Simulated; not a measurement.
# Si64O defect cell: relaxing the atoms and phonons

Aim: for Si64O defect cell, 5 runs in a chain (relaxing the atoms and phonons).

Program: an electronic-structure code. Level of theory: DFT LDA, scalar-relativistic, plane waves, PAW. These are calculated values, not measurements.

### 1 Starting point

It takes space group R-3m (No. 166, trigonal). The conventional cell has a = 15.361 Å, b = 15.361 Å, c = 18.814 Å, α = 90.00°, β = 90.00°, γ = 120.00°. Around O (site symmetry -3m) lie 2 Si at 1.62 Å. Si (site symmetry 3m) has 1 O at 1.62 Å as nearest neighbours. Around Si (site symmetry m) lie 4 Si at 2.31 to 2.35 Å. Around Si (site symmetry 1) lie 4 Si at 2.35 to 2.36 Å. Around Si (site symmetry m) lie 4 Si at 2.35 Å. Si (site symmetry m) has 4 Si at 2.34 to 2.35 Å as nearest neighbours. Si (site symmetry 1) is surrounded by 4 Si at 2.35 Å. Only part of the 11 independent sites is listed.

Coordinates:

```
CELL_PARAMETERS angstrom
10.86200 0.00000 0.00000
0.00000 10.86200 0.00000
0.00000 0.00000 10.86200
ATOMIC_POSITIONS crystal
O 0.06250 0.06250 0.06250
Si 0.97664 0.97664 0.97664
Si 0.14836 0.14836 0.14836
Si 0.00305 0.25924 0.25924
Si 0.25924 0.00305 0.25924
Si 0.25924 0.25924 0.00305
Si 0.12195 0.86576 0.86576
Si 0.86576 0.12195 0.86576
Si 0.86576 0.86576 0.12195
Si 0.99999 0.24795 0.75127
Si 0.99999 0.75127 0.24795
Si 0.24795 0.99999 0.75127
Si 0.75127 0.99999 0.24795
Si 0.24795 0.75127 0.99999
Si 0.75127 0.24795 0.99999
Si 0.12501 0.37373 0.87705
Si 0.12501 0.87705 0.37373
Si 0.37373 0.12501 0.87705
Si 0.87705 0.12501 0.37373
Si 0.37373 0.87705 0.12501
Si 0.87705 0.37373 0.12501
Si 0.00005 0.00005 0.49995
Si 0.00005 0.49995 0.00005
Si 0.49995 0.00005 0.00005
Si 0.99678 0.74381 0.74381
Si 0.74381 0.99678 0.74381
Si 0.74381 0.74381 0.99678
Si 0.12495 0.12495 0.62504
Si 0.12495 0.62504 0.12495
Si 0.62504 0.12495 0.12495
Si 0.12822 0.38119 0.38119
Si 0.38119 0.12822 0.38119
Si 0.38119 0.38119 0.12822
Si 0.50294 0.25141 0.25141
Si 0.25141 0.50294 0.25141
Si 0.25141 0.25141 0.50294
Si 0.62206 0.87358 0.87358
Si 0.87358 0.62206 0.87358
Si 0.87358 0.87358 0.62206
Si 0.49966 0.24883 0.75137
Si 0.49966 0.75137 0.24883
Si 0.24883 0.49966 0.75137
Si 0.75137 0.49966 0.24883
Si 0.24883 0.75137 0.49966
Si 0.75137 0.24883 0.49966
Si 0.62535 0.37363 0.87617
Si 0.62535 0.87617 0.37363
Si 0.37363 0.62535 0.87617
Si 0.87617 0.62535 0.37363
Si 0.37363 0.87617 0.62535
Si 0.87617 0.37363 0.62535
Si 0.99938 0.50159 0.50159
Si 0.50159 0.99938 0.50159
Si 0.50159 0.50159 0.99938
Si 0.49749 0.74894 0.74894
Si 0.74894 0.49749 0.74894
Si 0.74894 0.74894 0.49749
Si 0.12562 0.62341 0.62341
Si 0.62341 0.12562 0.62341
Si 0.62341 0.62341 0.12562
Si 0.62751 0.37605 0.37605
Si 0.37605 0.62751 0.37605
Si 0.37605 0.37605 0.62751
Si 0.50015 0.50015 0.50015
Si 0.62485 0.62485 0.62485
```

### 2 Relaxing the atoms: Si64O defect cell, no spin

Contents of input.yaml:

```yaml
crystal:
  lattice:
    - [10.862, 0.0, 0.0]
    - [0.0, 10.862, 0.0]
    - [0.0, 0.0, 10.862]
  atoms:
    - { symbol: O, position: [0.0625, 0.0625, 0.0625] }
    - { symbol: Si, position: [0.976636, 0.976636, 0.976636] }
    - { symbol: Si, position: [0.148364, 0.148364, 0.148364] }
    - { symbol: Si, position: [0.003047, 0.259243, 0.259243] }
    - { symbol: Si, position: [0.259243, 0.003047, 0.259243] }
    - { symbol: Si, position: [0.259243, 0.259243, 0.003047] }
    - { symbol: Si, position: [0.121953, 0.865757, 0.865757] }
    - { symbol: Si, position: [0.865757, 0.121953, 0.865757] }
    - { symbol: Si, position: [0.865757, 0.865757, 0.121953] }
    - { symbol: Si, position: [0.999989, 0.247949, 0.751273] }
    - { symbol: Si, position: [0.999989, 0.751273, 0.247949] }
    - { symbol: Si, position: [0.247949, 0.999989, 0.751273] }
    - { symbol: Si, position: [0.751273, 0.999989, 0.247949] }
    - { symbol: Si, position: [0.247949, 0.751273, 0.999989] }
    - { symbol: Si, position: [0.751273, 0.247949, 0.999989] }
    - { symbol: Si, position: [0.125011, 0.373727, 0.877051] }
    - { symbol: Si, position: [0.125011, 0.877051, 0.373727] }
    - { symbol: Si, position: [0.373727, 0.125011, 0.877051] }
    - { symbol: Si, position: [0.877051, 0.125011, 0.373727] }
    - { symbol: Si, position: [0.373727, 0.877051, 0.125011] }
    - { symbol: Si, position: [0.877051, 0.373727, 0.125011] }
    - { symbol: Si, position: [5.0e-05, 5.0e-05, 0.499955] }
    - { symbol: Si, position: [5.0e-05, 0.499955, 5.0e-05] }
    - { symbol: Si, position: [0.499955, 5.0e-05, 5.0e-05] }
    - { symbol: Si, position: [0.996778, 0.743812, 0.743812] }
    - { symbol: Si, position: [0.743812, 0.996778, 0.743812] }
    - { symbol: Si, position: [0.743812, 0.743812, 0.996778] }
    - { symbol: Si, position: [0.12495, 0.12495, 0.625045] }
    - { symbol: Si, position: [0.12495, 0.625045, 0.12495] }
    - { symbol: Si, position: [0.625045, 0.12495, 0.12495] }
    - { symbol: Si, position: [0.128222, 0.381188, 0.381188] }
    - { symbol: Si, position: [0.381188, 0.128222, 0.381188] }
    - { symbol: Si, position: [0.381188, 0.381188, 0.128222] }
    - { symbol: Si, position: [0.502938, 0.251415, 0.251415] }
    - { symbol: Si, position: [0.251415, 0.502938, 0.251415] }
    - { symbol: Si, position: [0.251415, 0.251415, 0.502938] }
    - { symbol: Si, position: [0.622062, 0.873585, 0.873585] }
    - { symbol: Si, position: [0.873585, 0.622062, 0.873585] }
    - { symbol: Si, position: [0.873585, 0.873585, 0.622062] }
    - { symbol: Si, position: [0.499655, 0.248832, 0.75137] }
    - { symbol: Si, position: [0.499655, 0.75137, 0.248832] }
    - { symbol: Si, position: [0.248832, 0.499655, 0.75137] }
    - { symbol: Si, position: [0.75137, 0.499655, 0.248832] }
    - { symbol: Si, position: [0.248832, 0.75137, 0.499655] }
    - { symbol: Si, position: [0.75137, 0.248832, 0.499655] }
    - { symbol: Si, position: [0.625345, 0.37363, 0.876168] }
    - { symbol: Si, position: [0.625345, 0.876168, 0.37363] }
    - { symbol: Si, position: [0.37363, 0.625345, 0.876168] }
    - { symbol: Si, position: [0.876168, 0.625345, 0.37363] }
    - { symbol: Si, position: [0.37363, 0.876168, 0.625345] }
    - { symbol: Si, position: [0.876168, 0.37363, 0.625345] }
    - { symbol: Si, position: [0.999382, 0.501593, 0.501593] }
    - { symbol: Si, position: [0.501593, 0.999382, 0.501593] }
    - { symbol: Si, position: [0.501593, 0.501593, 0.999382] }
    - { symbol: Si, position: [0.497491, 0.748945, 0.748945] }
    - { symbol: Si, position: [0.748945, 0.497491, 0.748945] }
    - { symbol: Si, position: [0.748945, 0.748945, 0.497491] }
    - { symbol: Si, position: [0.125618, 0.623407, 0.623407] }
    - { symbol: Si, position: [0.623407, 0.125618, 0.623407] }
    - { symbol: Si, position: [0.623407, 0.623407, 0.125618] }
    - { symbol: Si, position: [0.627509, 0.376055, 0.376055] }
    - { symbol: Si, position: [0.376055, 0.627509, 0.376055] }
    - { symbol: Si, position: [0.376055, 0.376055, 0.627509] }
    - { symbol: Si, position: [0.500153, 0.500153, 0.500153] }
    - { symbol: Si, position: [0.624847, 0.624847, 0.624847] }
scf:
  occupations: { method: fixed }
output:
  forces: true
  stress: false
  eigenvalues: true
kpoints:
  mp_grid: { grid: [2, 2, 2], shift: [0.5, 0.5, 0.5] }
hamiltonian:
  xc: lda
basis:
  xc_grid: 3
relax:
  f_tol: 0.004
  max_steps: 60
  constraints:
    - { sites: [0, 21, 22, 23, 24, 25, 26, 27, 28, 29, 30, 31, 32, 33, 34, 35, 36, 37, 38, 39, 40, 41, 42, 43, 44, 45, 46, 47, 48, 49, 50, 51, 52, 53, 54, 55, 56, 57, 58, 59, 60, 61, 62, 63, 64] }
```

Started as:

```bash
> dft run input.yaml --threads 8 --pin off --max-ram 18432MiB --backend cpu --events-out ev --progress --plain --runs-dir out
```

The log of the run, shortened:

```text
Warning: RAYON_NUM_THREADS=8 ignored (pool sized by the plan → 8); use --threads N
[...]
Pseudopotentials: kind: paw
Pseudopotential: O, paw, valence charge 6, recommended cutoff 420 eV (normal), O.paw
Pseudopotential: Si, paw, valence charge 4, recommended cutoff 420 eV (normal), Si.paw
Functional definition: SPW92
[...]
Crystal: 65 atoms, lattice volume = 1281.532 Å³
Basis set: ecut = 420 eV, 25173 PW (Γ), exchange–correlation on 225×225×225 points (27 copies of the dense FFT grid, shifted against one another)
Bands: 196, of which v1, the nominal top of the filled ones, is band 131 counted from 1 (130 counted from 0)
Symmetry: 12 space group operations
[...]
    - { symbol: Si, position: [0.501593, 0.501593, 0.999382] }
    - { symbol: Si, position: [0.49749100000000007, 0.748945, 0.748945] }
    - { symbol: Si, position: [0.748945, 0.49749100000000007, 0.748945] }
    - { symbol: Si, position: [0.748945, 0.748945, 0.49749100000000007] }
    - { symbol: Si, position: [0.125618, 0.6234070000000002, 0.6234070000000002] }
    - { symbol: Si, position: [0.6234070000000002, 0.125618, 0.6234070000000002] }
    - { symbol: Si, position: [0.6234070000000002, 0.6234070000000002, 0.125618] }
    - { symbol: Si, position: [0.627509, 0.376055, 0.376055] }
    - { symbol: Si, position: [0.376055, 0.627509, 0.376055] }
    - { symbol: Si, position: [0.376055, 0.376055, 0.627509] }
    - { symbol: Si, position: [0.5001530000000001, 0.5001530000000001, 0.5001530000000001] }
    - { symbol: Si, position: [0.624847, 0.624847, 0.624847] }
```

Wall time 59 s (8 threads of Arm Neoverse N1, shared host); peak memory 3.1 GiB.

Step by step:

| step | energy from step 1 (eV/cell) | largest force component (eV/Å) |
| --- | --- | --- |
| 1 | 0.0000 | 0.1956 |
| 2 | -0.0025 | 0.1163 |
| 3 | -0.0036 | 0.0013 |
| 4 | -0.0036 | 0.0014 |

Step 1 is the start.

### 3 Phonons

It takes the final geometry of step 2.

input.yaml, as its differences from that of step 2:

```diff
@@ -7,22 +7,22 @@
     - { symbol: O, position: [0.0625, 0.0625, 0.0625] }
-    - { symbol: Si, position: [0.976636, 0.976636, 0.976636] }
-    - { symbol: Si, position: [0.148364, 0.148364, 0.148364] }
-    - { symbol: Si, position: [0.003047, 0.259243, 0.259243] }
-    - { symbol: Si, position: [0.259243, 0.003047, 0.259243] }
-    - { symbol: Si, position: [0.259243, 0.259243, 0.003047] }
-    - { symbol: Si, position: [0.121953, 0.865757, 0.865757] }
-    - { symbol: Si, position: [0.865757, 0.121953, 0.865757] }
-    - { symbol: Si, position: [0.865757, 0.865757, 0.121953] }
-    - { symbol: Si, position: [0.999989, 0.247949, 0.751273] }
-    - { symbol: Si, position: [0.999989, 0.751273, 0.247949] }
-    - { symbol: Si, position: [0.247949, 0.999989, 0.751273] }
-    - { symbol: Si, position: [0.751273, 0.999989, 0.247949] }
-    - { symbol: Si, position: [0.247949, 0.751273, 0.999989] }
-    - { symbol: Si, position: [0.751273, 0.247949, 0.999989] }
-    - { symbol: Si, position: [0.125011, 0.373727, 0.877051] }
-    - { symbol: Si, position: [0.125011, 0.877051, 0.373727] }
-    - { symbol: Si, position: [0.373727, 0.125011, 0.877051] }
-    - { symbol: Si, position: [0.877051, 0.125011, 0.373727] }
-    - { symbol: Si, position: [0.373727, 0.877051, 0.125011] }
-    - { symbol: Si, position: [0.877051, 0.373727, 0.125011] }
+    - { symbol: Si, position: [0.9771494768, 0.9771494768, 0.9771494768] }
+    - { symbol: Si, position: [0.1478505232, 0.1478505232, 0.1478505232] }
+    - { symbol: Si, position: [0.0032681421, 0.2590690095, 0.2590690095] }
+    - { symbol: Si, position: [0.2590690095, 0.0032681421, 0.2590690095] }
+    - { symbol: Si, position: [0.2590690095, 0.2590690095, 0.0032681421] }
+    - { symbol: Si, position: [0.1217318579, 0.8659309905, 0.8659309905] }
+    - { symbol: Si, position: [0.8659309905, 0.1217318579, 0.8659309905] }
+    - { symbol: Si, position: [0.8659309905, 0.8659309905, 0.1217318579] }
+    - { symbol: Si, position: [0.9999693982, 0.2479070838, 0.7512650949] }
+    - { symbol: Si, position: [0.9999693982, 0.7512650949, 0.2479070838] }
+    - { symbol: Si, position: [0.2479070838, 0.9999693982, 0.7512650949] }
+    - { symbol: Si, position: [0.7512650949, 0.9999693982, 0.2479070838] }
+    - { symbol: Si, position: [0.2479070838, 0.7512650949, 0.9999693982] }
+    - { symbol: Si, position: [0.7512650949, 0.2479070838, 0.9999693982] }
+    - { symbol: Si, position: [0.1250306018, 0.3737349051, 0.8770929162] }
+    - { symbol: Si, position: [0.1250306018, 0.8770929162, 0.3737349051] }
+    - { symbol: Si, position: [0.3737349051, 0.1250306018, 0.8770929162] }
+    - { symbol: Si, position: [0.8770929162, 0.1250306018, 0.3737349051] }
+    - { symbol: Si, position: [0.3737349051, 0.8770929162, 0.1250306018] }
+    - { symbol: Si, position: [0.8770929162, 0.3737349051, 0.1250306018] }
     - { symbol: Si, position: [5.0e-05, 5.0e-05, 0.499955] }
@@ -74,3 +74,2 @@
 output:
-  forces: true
   stress: false
@@ -83,6 +82,5 @@
   xc_grid: 3
-relax:
-  f_tol: 0.004
-  max_steps: 60
-  constraints:
-    - { sites: [0, 21, 22, 23, 24, 25, 26, 27, 28, 29, 30, 31, 32, 33, 34, 35, 36, 37, 38, 39, 40, 41, 42, 43, 44, 45, 46, 47, 48, 49, 50, 51, 52, 53, 54, 55, 56, 57, 58, 59, 60, 61, 62, 63, 64] }
+phonons:
+  supercell: [1, 1, 1]
+  displaced_sites: [0, 1, 2]
+  amplitude: 0.01
```

Started as:

```bash
> dft run input.yaml --threads 8 --pin off --max-ram 18432MiB --backend cpu --events-out ev --progress --plain --runs-dir out
```

The log of the run, shortened:

```text
Warning: RAYON_NUM_THREADS=8 ignored (pool sized by the plan → 8); use --threads N
[...]
[... 4 set-up lines as earlier in the session ...]
[...]
Crystal: 65 atoms, lattice volume = 1281.532 Å³
[...]
  frequencies among the named sites at Γ of the cell (cm⁻¹): 70.38 70.38 216.77 377.09 377.09 382.60 382.60 607.62 1151.62
  unstable modes among the named sites: 0
  frequencies as built, with no sum rule (cm⁻¹): 70.38 70.38 216.77 377.09 377.09 382.60 382.60 607.62 1151.62
  zero-point energy: 0.225413 eV/cell   skipped modes (ω ≤ 0): 0
  not written: the harmonic force-constant file, the file of eigenvectors (these modes' are written with the force constants), the density of states and the dispersion, which are of every site
```

It took 2.1 min on 8 threads of Arm Neoverse N1, shared host; peak memory 3.2 GiB.

### 4 Relaxing the atoms

input.yaml, as its differences from that of step 3:

```diff
@@ -6,23 +6,23 @@
   atoms:
-    - { symbol: O, position: [0.0625, 0.0625, 0.0625] }
-    - { symbol: Si, position: [0.9771494768, 0.9771494768, 0.9771494768] }
-    - { symbol: Si, position: [0.1478505232, 0.1478505232, 0.1478505232] }
-    - { symbol: Si, position: [0.0032681421, 0.2590690095, 0.2590690095] }
-    - { symbol: Si, position: [0.2590690095, 0.0032681421, 0.2590690095] }
-    - { symbol: Si, position: [0.2590690095, 0.2590690095, 0.0032681421] }
-    - { symbol: Si, position: [0.1217318579, 0.8659309905, 0.8659309905] }
-    - { symbol: Si, position: [0.8659309905, 0.1217318579, 0.8659309905] }
-    - { symbol: Si, position: [0.8659309905, 0.8659309905, 0.1217318579] }
-    - { symbol: Si, position: [0.9999693982, 0.2479070838, 0.7512650949] }
-    - { symbol: Si, position: [0.9999693982, 0.7512650949, 0.2479070838] }
-    - { symbol: Si, position: [0.2479070838, 0.9999693982, 0.7512650949] }
-    - { symbol: Si, position: [0.7512650949, 0.9999693982, 0.2479070838] }
-    - { symbol: Si, position: [0.2479070838, 0.7512650949, 0.9999693982] }
-    - { symbol: Si, position: [0.7512650949, 0.2479070838, 0.9999693982] }
-    - { symbol: Si, position: [0.1250306018, 0.3737349051, 0.8770929162] }
-    - { symbol: Si, position: [0.1250306018, 0.8770929162, 0.3737349051] }
-    - { symbol: Si, position: [0.3737349051, 0.1250306018, 0.8770929162] }
-    - { symbol: Si, position: [0.8770929162, 0.1250306018, 0.3737349051] }
-    - { symbol: Si, position: [0.3737349051, 0.8770929162, 0.1250306018] }
-    - { symbol: Si, position: [0.8770929162, 0.3737349051, 0.1250306018] }
+    - { symbol: O, position: [0.05599009, 0.06900991, 0.0625] }
+    - { symbol: Si, position: [0.976636, 0.976636, 0.976636] }
+    - { symbol: Si, position: [0.148364, 0.148364, 0.148364] }
+    - { symbol: Si, position: [0.003047, 0.259243, 0.259243] }
+    - { symbol: Si, position: [0.259243, 0.003047, 0.259243] }
+    - { symbol: Si, position: [0.259243, 0.259243, 0.003047] }
+    - { symbol: Si, position: [0.121953, 0.865757, 0.865757] }
+    - { symbol: Si, position: [0.865757, 0.121953, 0.865757] }
+    - { symbol: Si, position: [0.865757, 0.865757, 0.121953] }
+    - { symbol: Si, position: [0.999989, 0.247949, 0.751273] }
+    - { symbol: Si, position: [0.999989, 0.751273, 0.247949] }
+    - { symbol: Si, position: [0.247949, 0.999989, 0.751273] }
+    - { symbol: Si, position: [0.751273, 0.999989, 0.247949] }
+    - { symbol: Si, position: [0.247949, 0.751273, 0.999989] }
+    - { symbol: Si, position: [0.751273, 0.247949, 0.999989] }
+    - { symbol: Si, position: [0.125011, 0.373727, 0.877051] }
+    - { symbol: Si, position: [0.125011, 0.877051, 0.373727] }
+    - { symbol: Si, position: [0.373727, 0.125011, 0.877051] }
+    - { symbol: Si, position: [0.877051, 0.125011, 0.373727] }
+    - { symbol: Si, position: [0.373727, 0.877051, 0.125011] }
+    - { symbol: Si, position: [0.877051, 0.373727, 0.125011] }
     - { symbol: Si, position: [5.0e-05, 5.0e-05, 0.499955] }
@@ -74,2 +74,3 @@
 output:
+  forces: true
   stress: false
@@ -82,5 +83,6 @@
   xc_grid: 3
-phonons:
-  supercell: [1, 1, 1]
-  displaced_sites: [0, 1, 2]
-  amplitude: 0.01
+relax:
+  f_tol: 0.004
+  max_steps: 60
+  constraints:
+    - { sites: [0, 21, 22, 23, 24, 25, 26, 27, 28, 29, 30, 31, 32, 33, 34, 35, 36, 37, 38, 39, 40, 41, 42, 43, 44, 45, 46, 47, 48, 49, 50, 51, 52, 53, 54, 55, 56, 57, 58, 59, 60, 61, 62, 63, 64] }
```

Started as:

```bash
> dft run input.yaml --threads 8 --pin off --max-ram 18432MiB --backend cpu --events-out ev --progress --plain --runs-dir out
```

The log of the run, shortened:

```text
Warning: RAYON_NUM_THREADS=8 ignored (pool sized by the plan → 8); use --threads N
[...]
[... 4 set-up lines as earlier in the session ...]
[...]
Crystal: 65 atoms, lattice volume = 1281.532 Å³
[...]
    - { symbol: Si, position: [0.125618, 0.6234070000000002, 0.6234070000000002] }
    - { symbol: Si, position: [0.6234070000000002, 0.125618, 0.6234070000000002] }
    - { symbol: Si, position: [0.6234070000000002, 0.6234070000000002, 0.125618] }
    - { symbol: Si, position: [0.627509, 0.376055, 0.376055] }
    - { symbol: Si, position: [0.376055, 0.627509, 0.376055] }
    - { symbol: Si, position: [0.376055, 0.376055, 0.627509] }
    - { symbol: Si, position: [0.5001530000000001, 0.5001530000000001, 0.5001530000000001] }
    - { symbol: Si, position: [0.624847, 0.624847, 0.624847] }
```

Run time: 4.7 min. Hardware: 8 threads of Arm Neoverse N1, shared host; peak memory 3.5 GiB.

The steps of the relaxation:

```csv
step,E - E(step 1) (eV/cell),largest force component (eV/Å)
1,0.0000,0.2756
2,-0.0047,0.1660
3,-0.0066,0.0088
4,-0.0066,0.0071
5,-0.0066,0.0088
6,-0.0066,0.0072
7,-0.0066,0.0004
```

Step 1 is the start. Steps 4, 6 were tried and not accepted.

(Continued in part 2 of 3.)
